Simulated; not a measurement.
**MgCu2SnSbRh2 (stack of thin films): how the settings move a single-point run**

How sensitive is a single-point run of MgCu2SnSbRh2 (stack of thin films) to its settings? A reference run comes first, then four runs with altered input.

Program: an electronic-structure code. Level of theory: reference: DFT r2SCAN, plane waves, PAW, scalar-relativistic, collinear spin. These are calculated values, not measurements.

**1. The structure to begin with**

The structure is triclinic, space group P1 (No. 1). The conventional cell has a = 4.322 Å, b = 4.336 Å, c = 7.774 Å, α = 88.89°, β = 88.58°, γ = 60.87°. Around Sb (site symmetry 1) lie 1 Rh at 2.38 Å and 1 Sn at 2.59 Å and 3 Cu at 2.71 to 2.84 Å. Around Mg (site symmetry 1) lie 5 Cu at 2.43 to 2.73 Å and 1 Rh at 2.73 Å. Cu (site symmetry 1) has 1 Cu at 2.33 Å and 2 Mg at 2.43 to 2.59 Å as nearest neighbours. Rh (site symmetry 1) is surrounded by 2 Sn at 2.36 to 2.68 Å and 1 Cu at 2.42 Å. Rh (site symmetry 1) has 1 Sn at 2.19 Å and 1 Sb at 2.38 Å as nearest neighbours. Sn (site symmetry 1) has 2 Rh at 2.19 to 2.36 Å as nearest neighbours. Cu (site symmetry 1) has 1 Cu at 2.33 Å and 4 Rh at 2.42 to 2.86 Å and 2 Mg at 2.65 to 2.73 Å as nearest neighbours.

Coordinates:

```xyz
7
Lattice="4.3858 -0.0085 0.0115 2.2002 -3.7365 -0.0422 0.0207 0.0990 7.7729" Properties=species:S:1:pos:R:3 pbc="T T T"
Sb    1.5106   -0.1423    0.7282
Mg    1.6951   -2.6923    2.4956
Cu    3.7187   -1.4744    1.9287
Rh    5.4481   -2.1171    5.0944
Rh    3.0433   -0.6543    6.7635
Sn    2.7325   -3.4375    6.0929
Cu    2.9915   -1.0334    4.0986
```

**2. Baseline**

File input.yaml:

```yaml
crystal:
  lattice:
    - [4.385774, -0.008466, 0.011543]
    - [2.200218, -3.736458, -0.04216]
    - [0.020655, 0.099038, 7.77288]
  atoms:
    - { symbol: Sb, position: [0.324002, 0.039832, 0.093422] }
    - { symbol: Mg, position: [0.019185, 0.729121, 0.324986] }
    - { symbol: Cu, position: [0.646183, 0.399744, 0.24934] }
    - { symbol: Rh, position: [0.947213, 0.581883, 0.657152] }
    - { symbol: Rh, position: [0.591051, 0.196844, 0.870329] }
    - { symbol: Sn, position: [0.147457, 0.940564, 0.788744] }
    - { symbol: Cu, position: [0.534448, 0.289359, 0.528073] }
kpoints:
  mp_grid: { grid: [5, 5, 3], shift: [0.5, 0.0, 0.0] }
magnetization:
  spin_polarized: true
scf:
  occupations: { method: gaussian, width: 0.1614 }
hamiltonian:
  pseudopotentials: { kind: paw }
  xc: r2scan
basis:
  ecutwfc: 500
output:
  forces: true
  stress: true
  eigenvalues: true
  write_density: true
  write_potential: true
  elf: true
  volumetric_format: npy
```

Launch:

```sh
> dft run input.yaml --threads 1 --pin off --max-ram 2560MiB --backend cpu --events-out ev --progress --plain --runs-dir out
```

Log, cut to the lines that bear on the results:

```text
Warning: RAYON_NUM_THREADS=1 ignored (pool sized by the plan → 1); use --threads N
[...]
Pseudopotentials: kind: paw
Pseudopotential: Sb, paw, valence charge 15, recommended cutoff 500 eV (meta_gga), Sb.paw
Pseudopotential: Mg, paw, valence charge 10, recommended cutoff 500 eV (meta_gga), Mg.paw
Pseudopotential: Cu, paw, valence charge 19, recommended cutoff 500 eV (meta_gga), Cu.paw
Pseudopotential: Rh, paw, valence charge 17, recommended cutoff 500 eV (meta_gga), Rh.paw
Pseudopotential: Sn, paw, valence charge 14, recommended cutoff 500 eV (meta_gga), Sn.paw
Functional definition: r2SCAN
[...]
Crystal: 7 atoms, lattice volume = 127.210 Å³
Basis set: ecut = 500 eV, 3213 PW (Γ), exchange–correlation on 128×128×240 points (64 copies of the dense FFT grid, shifted against one another)
Bands: 67, of which v1, the nominal top of the filled ones, is band 56 counted from 1 (55 counted from 0)
Symmetry: 1 space group operations
Space group: P1 (ITA 1), of the structure as read, at distance tolerance 5.0e-5 Å
k-points: 38 of 75 (time reversal used)
[...]
SCF iter   1: F=—  HF=-40559.134647 eV  |F-HF|=—  |Δ(HF+E_count)|=         —  Δρ=5.81e-2 (↑5.81e-2 ↓5.81e-2)  dr2=4.80e1  dr2_τ=1.91e-1  dr2_m=0.00e0  M=0.000 μB ∫|m|=0.000 μB  β_m=0.30  ethr=3.10e-3  ⟨swp⟩=6.8  Hψ=10012  notcnv=0  defer=4
[...]
spin=Collinear: Kerker preconditioning applied to the charge; magnetization (m = ρ↑ − ρ↓) channel mixes plain (no charge-response kernel on spin).
[...]
SCF iter  21: F=-40554.461486 eV  HF=-40554.461486 eV  |F-HF|=3.78e-8  |Δ(HF+E_count)|=   2.85e-7  Δρ=2.96e-6 (↑2.96e-6 ↓2.96e-6)  dr2=8.14e-8  dr2_τ=1.54e-9  dr2_m=0.00e0  M=0.000 μB ∫|m|=0.000 μB  ethr=9.01e-11  ⟨swp⟩=14.2  Hψ=19863  notcnv=0
[...]
SCF converged after 21 iterations
Magnetization: 0.0000 μB (55.5000 up, 55.5000 down)
Absolute magnetization: 0.0000 μB (∫|ρ↑−ρ↓|)
Spin contamination: 0.0000 ħ² per cell (⟨S²⟩ above its minimum at these occupations)
Per-site moments (μB) at R_I (Å): [(0.0, 0.9830144234789971), (0.0, 1.0019260116991209), (0.0, 0.9613819115914056), (0.0, 0.9740017365978684), (0.0, 0.9025903981227839), (0.0, 0.9025903981227839), (0.0, 0.9613819115914056)]
Free energy (F): -40554.461486 eV
[...]
E sigma→0 (E₀):  -40554.436325 eV
Entropy (-TS):   -0.050323 eV (-7.189 meV/atom)
Fermi energy:    13.235614 eV
[...]
--- Forces (eV/Å), atoms counted from 1 ---
  atom   1  Sb    -0.27658866     0.37604683     5.03710167
  atom   2  Mg    -0.80167332    -0.13607476     0.61980431
  atom   3  Cu     0.67880749     0.18757868    -1.29455306
  atom   4  Rh    -3.04182298     1.06134393    -1.14951417
  atom   5  Rh    -4.81548822    -4.70778764     0.14145583
  atom   6  Sn     7.48074687     2.66667342    -3.93307800
  atom   7  Cu     0.77606525     0.55219440     0.57880146
[...]
--- Stress (GPa, compression-positive) ---
       20.077548       4.432598      -3.767303
        4.432598       5.453253      -4.826660
       -3.767302      -4.826659      11.978596
  P = ⅓ Tr σ = 12.5031 GPa (125.031 kbar)
--- Band table (eV; the first three rows and the last of 76) ---
[...]
```

Wall time 4.4 min (1 thread of an x86-64 CPU, shared host); peak memory 1.1 GiB.

**3. Changing settings: starting moments, scf.algorithm density_mixing, xc pbe**

File input.yaml:

```yaml
crystal:
  lattice:
    - [4.385774, -0.008466, 0.011543]
    - [2.200218, -3.736458, -0.04216]
    - [0.020655, 0.099038, 7.77288]
  atoms:
    - { symbol: Sb, position: [0.324002, 0.039832, 0.093422], spin: -2.0 }
    - { symbol: Mg, position: [0.019185, 0.729121, 0.324986], spin: 4.0 }
    - { symbol: Cu, position: [0.646183, 0.399744, 0.24934], spin: 0.5 }
    - { symbol: Rh, position: [0.947213, 0.581883, 0.657152], spin: 0.5 }
    - { symbol: Rh, position: [0.591051, 0.196844, 0.870329], spin: 1.0 }
    - { symbol: Sn, position: [0.147457, 0.940564, 0.788744], spin: 2.0 }
    - { symbol: Cu, position: [0.534448, 0.289359, 0.528073], spin: 1.0 }
kpoints:
  mp_grid: { grid: [5, 5, 3], shift: [0.5, 0.0, 0.0] }
magnetization:
  spin_polarized: true
scf:
  occupations: { method: gaussian, width: 0.1614 }
  algorithm: density_mixing
hamiltonian:
  pseudopotentials: { kind: paw }
  xc: pbe
basis:
  ecutwfc: 500
output:
  forces: true
  stress: true
  eigenvalues: true
```

Launch:

```sh
> dft run input.yaml --threads 1 --pin off --max-ram 2560MiB --backend cpu --events-out ev --progress --plain --runs-dir out
```

Log:

```text
Warning: RAYON_NUM_THREADS=1 ignored (pool sized by the plan → 1); use --threads N
Engine: dft, x86_64-unknown-linux-gnu
[... 1 set-up line as earlier in the session ...]
Pseudopotential: Sb, paw, valence charge 15, recommended cutoff 420 eV (normal), Sb.paw
Pseudopotential: Mg, paw, valence charge 10, recommended cutoff 420 eV (normal), Mg.paw
Pseudopotential: Cu, paw, valence charge 19, recommended cutoff 420 eV (normal), Cu.paw
Pseudopotential: Rh, paw, valence charge 17, recommended cutoff 420 eV (normal), Rh.paw
Pseudopotential: Sn, paw, valence charge 14, recommended cutoff 420 eV (normal), Sn.paw
Functional definition: PBE
  parameter kappa = 0.804
  parameter beta = 0.06672455060314922
  exchange = pbe_x(kappa = kappa, mu = beta*pi^2/3)
  correlation = pbe_c(beta = beta)
Crystal: 7 atoms, lattice volume = 127.210 Å³
Basis set: ecut = 500 eV, 3213 PW (Γ), exchange–correlation on 64×64×120 points (8 copies of the dense FFT grid, shifted against one another)
Bands: 74, of which v1, the nominal top of the filled ones, is band 56 counted from 1 (55 counted from 0)
[... 2 set-up lines as earlier in the session ...]
Magnetic group: BNS 1.1 (UNI 1), of the structure as read, at distance tolerance 5.0e-5 Å
k-points: 38 of 75 (time reversal used)
Non-local potential: Sb, projectors of the file, l = 0: 2, l = 1: 2, l = 2: 2, l = 3: 2
Non-local potential: Mg, projectors of the file, l = 0: 3, l = 1: 2, l = 2: 1
Non-local potential: Cu, projectors of the file, l = 0: 3, l = 1: 2, l = 2: 3, l = 3: 1
Non-local potential: Rh, projectors of the file, l = 0: 3, l = 1: 2, l = 2: 2, l = 3: 1
Non-local potential: Sn, projectors of the file, l = 0: 2, l = 1: 2, l = 2: 2, l = 3: 2
PAW form: soft (Blöchl's): semilocal exchange-correlation on the pseudo side does not see the compensation charge
PAW one-centre angular grid: Sb, 590 points (default); XC on 64 Gauss nodes
PAW one-centre angular grid: Mg, 110 points (default); XC on 64 Gauss nodes
PAW one-centre angular grid: Cu, 590 points (default); XC on 64 Gauss nodes
PAW one-centre angular grid: Rh, 590 points (default); XC on 64 Gauss nodes
PAW one-centre angular grid: Sn, 590 points (default); XC on 64 Gauss nodes
Initial density: superposition of atomic densities (chi_scale 0.1, normalization cell, long waves kept (reshape's long-wave potential 0.17 eV rms))
Starting moments: Σ|m| = 11 μB on 7 of 7 sites
Initial wavefunctions: pseudopotential atomic-orbital guess
Functional: x = pbe(κ = 0.804, μ = 0.2195149727645171), c = pbe(β = 0.06672455060314922)
SCF iter   1: F=—  HF=-40483.164046 eV  |F-HF|=—  |Δ(HF+E_count)|=         —  Δρ=2.07e-1 (↑1.99e-1 ↓2.07e-1)  dr2=4.37e1  dr2_m=3.43e1  M=0.751 μB ∫|m|=1.137 μB  β_m=0.30  ethr=3.10e-3  ⟨swp⟩=7.7  Hψ=24115  notcnv=0  defer=150
Mixer restart at iter 1: flushing history
preconditioner: auto → Kerker (q_TF=auto, 2.667 Å⁻¹)  [metal: Δε(μ)=0.016 eV  Ē_g=11.930 eV  σ=0.161 eV  W_gap=0.06  n_scr=36 (ndim 8)  ℏωp=25.7 eV  f_vac=0.006  D(μ)=6.26/eV (n_scr^D=56)]
spin=Collinear: Kerker preconditioning applied to the charge; magnetization (m = ρ↑ − ρ↓) channel mixes plain (no charge-response kernel on spin).
SCF iter   2: F=—  HF=-40484.415032 eV  |F-HF|=—  |Δ(HF+E_count)|=    1.25e0  Δρ=1.31e-1 (↑1.25e-1 ↓1.31e-1)  dr2=6.86e0  dr2_m=1.72e1  M=0.502 μB ∫|m|=0.876 μB  β_m=0.39  ethr=3.10e-3  ⟨swp⟩=3.0  Hψ=13265  notcnv=0  defer=760
SCF iter   3: F=—  HF=-40484.817855 eV  |F-HF|=—  |Δ(HF+E_count)|=   4.03e-1  Δρ=8.83e-2 (↑8.39e-2 ↓8.83e-2)  dr2=6.04e0  dr2_m=6.87e0  M=0.359 μB ∫|m|=0.629 μB  β_m=0.54  ethr=3.10e-3  ⟨swp⟩=2.8  Hψ=11527  notcnv=0  defer=790
SCF iter   4: F=—  HF=-40486.106531 eV  |F-HF|=—  |Δ(HF+E_count)|=    1.29e0  Δρ=2.59e-2 (↑2.59e-2 ↓2.49e-2)  dr2=2.53e0  dr2_m=1.64e-2  M=0.073 μB ∫|m|=0.170 μB  β_m=0.46  ethr=3.10e-3  ⟨swp⟩=2.0  Hψ=11012  notcnv=0  defer=772
SCF iter   5: F=—  HF=-40485.788622 eV  |F-HF|=—  |Δ(HF+E_count)|=   3.18e-1  Δρ=9.03e-3 (↑9.03e-3 ↓7.53e-3)  dr2=2.73e-1  dr2_m=6.91e-3  M=0.055 μB ∫|m|=0.144 μB  β_m=0.54  ethr=2.28e-3  ⟨swp⟩=2.0  Hψ=7858  notcnv=0  defer=772
SCF iter   6: F=—  HF=-40485.792798 eV  |F-HF|=—  |Δ(HF+E_count)|=   4.18e-3  Δρ=5.84e-3 (↑5.84e-3 ↓4.82e-3)  dr2=1.31e-1  dr2_m=7.69e-4  M=0.022 μB ∫|m|=0.061 μB  β_m=0.72  ethr=2.46e-4  ⟨swp⟩=2.0  Hψ=8401  notcnv=0  defer=770
SCF iter   7: F=—  HF=-40485.785371 eV  |F-HF|=—  |Δ(HF+E_count)|=   7.43e-3  Δρ=2.83e-3 (↑2.83e-3 ↓2.58e-3)  dr2=3.61e-2  dr2_m=5.73e-5  M=0.006 μB ∫|m|=0.016 μB  β_m=0.72  ethr=1.18e-4  ⟨swp⟩=1.0  Hψ=5624  notcnv=0  defer=771
SCF iter   8: F=—  HF=-40485.781619 eV  |F-HF|=—  |Δ(HF+E_count)|=   3.75e-3  Δρ=5.12e-4 (↑5.12e-4 ↓5.04e-4)  dr2=2.90e-3  dr2_m=8.21e-6  M=0.002 μB ∫|m|=0.005 μB  β_m=0.86  ethr=3.26e-5  ⟨swp⟩=2.0  Hψ=6160  notcnv=0  defer=773
SCF iter   9: F=—  HF=-40485.781802 eV  |F-HF|=—  |Δ(HF+E_count)|=   1.83e-4  Δρ=4.35e-4 (↑4.35e-4 ↓4.24e-4)  dr2=9.28e-4  dr2_m=3.31e-6  M=0.000 μB ∫|m|=0.001 μB  β_m=0.93  ethr=2.61e-6  ⟨swp⟩=2.0  Hψ=7431  notcnv=0  defer=773
SCF iter  10: F=—  HF=-40485.781785 eV  |F-HF|=—  |Δ(HF+E_count)|=   1.70e-5  Δρ=8.17e-5 (↑8.17e-5 ↓7.59e-5)  dr2=5.67e-5  dr2_m=2.28e-7  M=-0.000 μB ∫|m|=0.001 μB  β_m=0.97  ethr=8.36e-7  ⟨swp⟩=2.4  Hψ=6752  notcnv=0  defer=773
SCF iter  11: F=—  HF=-40485.781808 eV  |F-HF|=—  |Δ(HF+E_count)|=   2.29e-5  Δρ=4.83e-5 (↑4.29e-5 ↓4.83e-5)  dr2=1.24e-5  dr2_m=7.08e-8  M=-0.000 μB ∫|m|=0.000 μB  β_m=0.98  ethr=5.11e-8  ⟨swp⟩=2.0  Hψ=7886  notcnv=0  defer=773
SCF iter  12: F=—  HF=-40485.781808 eV  |F-HF|=—  |Δ(HF+E_count)|=   5.00e-7  Δρ=2.31e-5 (↑1.95e-5 ↓2.31e-5)  dr2=2.85e-6  dr2_m=1.15e-8  M=-0.000 μB ∫|m|=0.000 μB  β_m=0.92  ethr=1.11e-8  ⟨swp⟩=2.0  Hψ=7979  notcnv=0  defer=773
SCF iter  13: F=—  HF=-40485.781808 eV  |F-HF|=—  |Δ(HF+E_count)|=   3.38e-8  Δρ=2.67e-5 (↑2.67e-5 ↓2.65e-5)  dr2=2.92e-6  dr2_m=1.79e-9  M=-0.000 μB ∫|m|=0.000 μB  β_m=0.93  ethr=2.56e-9  ⟨swp⟩=2.0  Hψ=9777  notcnv=0  defer=773
SCF iter  14: F=—  HF=-40485.781808 eV  |F-HF|=—  |Δ(HF+E_count)|=   3.01e-7  Δρ=5.39e-6 (↑5.39e-6 ↓4.99e-6)  dr2=1.46e-7  dr2_m=2.20e-10  M=-0.000 μB ∫|m|=0.000 μB  β_m=0.94  ethr=2.56e-9  ⟨swp⟩=2.0  Hψ=6697  notcnv=0  defer=773
SCF iter  15: F=-40485.781808 eV  HF=-40485.781808 eV  |F-HF|=4.32e-8  |Δ(HF+E_count)|=   6.61e-9  Δρ=3.07e-6 (↑3.07e-6 ↓2.90e-6)  dr2=6.30e-8  dr2_m=2.60e-11  M=-0.000 μB ∫|m|=0.000 μB  ethr=9.01e-11  ⟨swp⟩=9.9  Hψ=28043  notcnv=0
SCF 1 converged in 15 iterations: F = -40485.781808 eV  dr2 = 6.30e-8
WARN: the starting moments were not kept: the SCF closed with an absolute magnetisation of 1.0e-5 μB, where they sum to 11 μB in size (7 sites). That is at most 0.1 of that sum. Measured as dr2_m measures the in/out step, that magnetisation stands 1.0e-11 eV from none, at or under the dr2_threshold of 1.0e-7 eV: it is no larger than a step whose dr2_m would equal this threshold. The system may hold no moment; this SCF shows only that its start led to no more than that. To try another start: raise the starting moments (crystal.atoms[].spin, magnetization.per_species, magnetization.initial_magnetization, or on a non-collinear deck that types none of these the spinor_matrix: blocks that start its atoms; where the total moment is fixed, keep their sum and leave initial_magnetization as it is; typed ones take the place of any that the run laid by itself, positive ones on a crystal's lanthanoids without a Hubbard term where scf.initial_density.shell_occupations: [] is typed) or, if the notice of its spin-set hold's release reads "site moments contracting" or "site moments show no strong build", lengthen the hold (scf.mixing.spin_hold: { on: { confirm: 4 } }). Each may lead to a state that holds a moment. A second SCF, from the converged charge density, with the starting moments and any scf.initial_density.shell_occupations laid on it anew, would have followed, and was not run: the deck does not ask for one (magnetization.retry_lost_moments is false, the default). To let it run, set magnetization.retry_lost_moments: true and run the deck again, where that key's refused combinations let it; where memory then withholds it, that run's warning says so.
SCF converged after 15 iterations
Magnetization: -0.0000 μB (55.5000 up, 55.5000 down)
Absolute magnetization: 0.0000 μB (∫|ρ↑−ρ↓|, with the PAW one-centre terms)
Spin contamination: 0.0000 ħ² per cell (⟨S²⟩ above its minimum at these occupations)
Per-site moments (μB) at R_I (Å): [(1.6979092866203192e-7, 0.9830144234789971), (-4.3521048149441873e-7, 1.0019260116991209), (4.794641259282453e-7, 0.9613819115914056), (9.29359416268252e-7, 0.9740017365978684), (4.4603630955733555e-7, 0.9025903981227839), (-3.5743939276908804e-8, 0.9025903981227839), (6.586528314433046e-7, 0.9613819115914056)]
Free energy (F): -40485.781808 eV
Harris-Foulkes:  -40485.781808 eV  (|F-HF|=4.32e-8)
Internal energy: -40485.728717 eV  (E = F + TS)
E sigma→0 (E₀):  -40485.755262 eV
Entropy (-TS):   -0.053091 eV (-7.584 meV/atom)
Fermi energy:    13.340863 eV
--- Per-component energies (eV) ---
  E_band       = -1743.022626
  E_kinetic    = 2236.507160
  E_local      = -18498.825041  (includes V_loc(G=0)·N_el)
  E_nonlocal   = 1929.774218
  E_hartree    = 7978.395856
  E_xc         = -1175.375351
  E_vxc        = -1021.550170  (∫ρ·V_xc dr)
  E_paw        = -19517.118701  (= ΣΔE_a)
  E_vpaw       = -2345.743898  (= ΣTr[D̂ρ^β])
  E_aug_tail   = 0.001585  (compensation charges beyond the density's cutoff)
  E_ewald      = -13439.088444
  E_smearing   = -0.053091  (= −TS)
  E_closure    = 0.000000  (closes the sum)
  Σ components = -40485.781808   (vs F -40485.781808, Δ=0.00e0)
--- Forces (eV/Å), atoms counted from 1 ---
  atom   1  Sb    -0.32571502     0.37745793     4.98446250
  atom   2  Mg    -0.81063839    -0.15864874     0.62317456
  atom   3  Cu     0.74632700     0.16382467    -1.31877479
  atom   4  Rh    -3.25949048     1.08757108    -1.17033927
  atom   5  Rh    -4.82362096    -4.82168960     0.28550170
  atom   6  Sn     7.69260392     2.71887549    -3.94628552
  atom   7  Cu     0.78052751     0.63261490     0.54223267
  max |Σ_I F_I| component: 2.81e-5 eV/Å
--- Stress (GPa, compression-positive) ---
       23.585762       4.408121      -4.147132
        4.408121       8.247787      -4.725888
       -4.147132      -4.725888      14.895395
  P = ⅓ Tr σ = 15.5763 GPa (155.763 kbar)
--- Band table (eV; the first three rows and the last of 76) ---
  k-point 0 ↑: bands = ["-99.4814", "-98.8645", "-64.6453", "-64.3359", "-62.1456", "-56.9134", "-56.8800", "-56.7777", "-56.3045", "-56.2739", "-56.1469", "-33.0051", "-32.5429", "-32.4818", "-32.4139", "-32.2589", "-32.1732", "-28.9164", "-28.9006", "-28.8900", "-15.8684", "-15.7988", "-15.7933", "-15.7207", "-15.6988", "-8.2291", "-8.1259", "-8.0653", "-8.0415", "-8.0195", "1.9436", "4.8643", "7.1158", "8.8121", "9.0005", "9.2538", "9.7173", "9.8295", "9.9532", "10.0297", "10.1576", "10.2405", "10.3422", "10.6354", "10.7399", "11.0042", "11.2115", "11.3361", "11.5558", "11.8659", "12.3305", "12.4515", "12.6237", "13.2703", "13.7116", "14.3481", "15.3920", "15.7956", "16.2340", "16.8868", "17.6236", "17.7169", "18.2821", "18.8241", "19.0540", "19.8265", "19.9443", "20.8450", "21.0622", "21.4527", "21.8772", "22.6318", "23.1948", "24.0825"]
  k-point 1 ↑: bands = ["-99.4814", "-98.8645", "-64.6453", "-64.3359", "-62.1456", "-56.9134", "-56.8800", "-56.7777", "-56.3045", "-56.2739", "-56.1469", "-33.0051", "-32.5429", "-32.4818", "-32.4139", "-32.2589", "-32.1732", "-28.9164", "-28.9006", "-28.8900", "-15.8684", "-15.7988", "-15.7933", "-15.7207", "-15.6988", "-8.2291", "-8.1259", "-8.0653", "-8.0415", "-8.0195", "1.9813", "4.5981", "7.8787", "8.5555", "9.0037", "9.2166", "9.6791", "9.7752", "9.9139", "10.0350", "10.1695", "10.2005", "10.3742", "10.5544", "10.7472", "10.9668", "11.0241", "11.4436", "11.6999", "11.8254", "12.3474", "12.4561", "12.5847", "13.0505", "13.4744", "14.0371", "15.5679", "16.1595", "16.6494", "16.9989", "17.0978", "17.9066", "18.4775", "18.8986", "19.3769", "19.6758", "20.4938", "20.8562", "21.0813", "21.5176", "21.9740", "22.3761", "23.0605", "23.6453"]
  k-point 2 ↑: bands = ["-99.4814", "-98.8645", "-64.6453", "-64.3359", "-62.1456", "-56.9134", "-56.8800", "-56.7777", "-56.3045", "-56.2739", "-56.1469", "-33.0051", "-32.5429", "-32.4818", "-32.4139", "-32.2589", "-32.1732", "-28.9164", "-28.9006", "-28.8900", "-15.8684", "-15.7988", "-15.7933", "-15.7207", "-15.6988", "-8.2291", "-8.1259", "-8.0653", "-8.0415", "-8.0195", "1.9816", "4.6068", "7.6847", "8.7343", "8.9904", "9.4056", "9.6401", "9.8030", "9.8840", "9.9940", "10.1383", "10.2250", "10.3779", "10.4951", "10.7722", "10.9798", "11.0655", "11.4178", "11.6968", "11.7659", "12.2677", "12.3823", "12.6689", "13.1464", "13.5840", "13.8720", "15.6188", "16.0463", "16.4842", "16.8399", "17.3556", "17.7988", "18.5052", "19.1993", "19.4202", "19.9257", "20.2629", "20.8667", "21.1533", "21.3876", "21.8549", "22.6706", "22.8511", "23.5279"]
  k-point 37 ↓: bands = ["-99.4814", "-98.8645", "-64.6451", "-64.3359", "-62.1456", "-56.9134", "-56.8800", "-56.7777", "-56.3045", "-56.2739", "-56.1469", "-33.0074", "-32.5440", "-32.4771", "-32.4204", "-32.2583", "-32.1716", "-28.9167", "-28.9007", "-28.8901", "-15.8686", "-15.7980", "-15.7919", "-15.7207", "-15.6962", "-8.2506", "-8.1343", "-8.0711", "-8.0464", "-8.0210", "2.9550", "5.3945", "7.5131", "8.5098", "8.9620", "9.3931", "9.6165", "9.8026", "9.8839", "10.0677", "10.1626", "10.3099", "10.4398", "10.4911", "10.6476", "10.7703", "10.9160", "11.2095", "11.4639", "11.6588", "11.7088", "11.8945", "12.2695", "12.4472", "12.8183", "13.2971", "13.6574", "14.2110", "15.1263", "16.0860", "16.5636", "17.6007", "18.6828", "19.8897", "20.4567", "21.4827", "21.7682", "22.1714", "22.9072", "23.2233", "24.2999", "24.7053", "25.1815", "25.4558"]
```

Run time: 9.4 min. Hardware: 1 thread of an x86-64 CPU, shared host; peak memory 1.2 GiB.

After a change of functional the difference of the totals has no physical meaning; the pressure goes from 12.5 to 15.6 GPa and the largest force goes from 8.86 to 9.06 eV/Å. The spin start changed too.

(Part 1 of 2 ends here.)
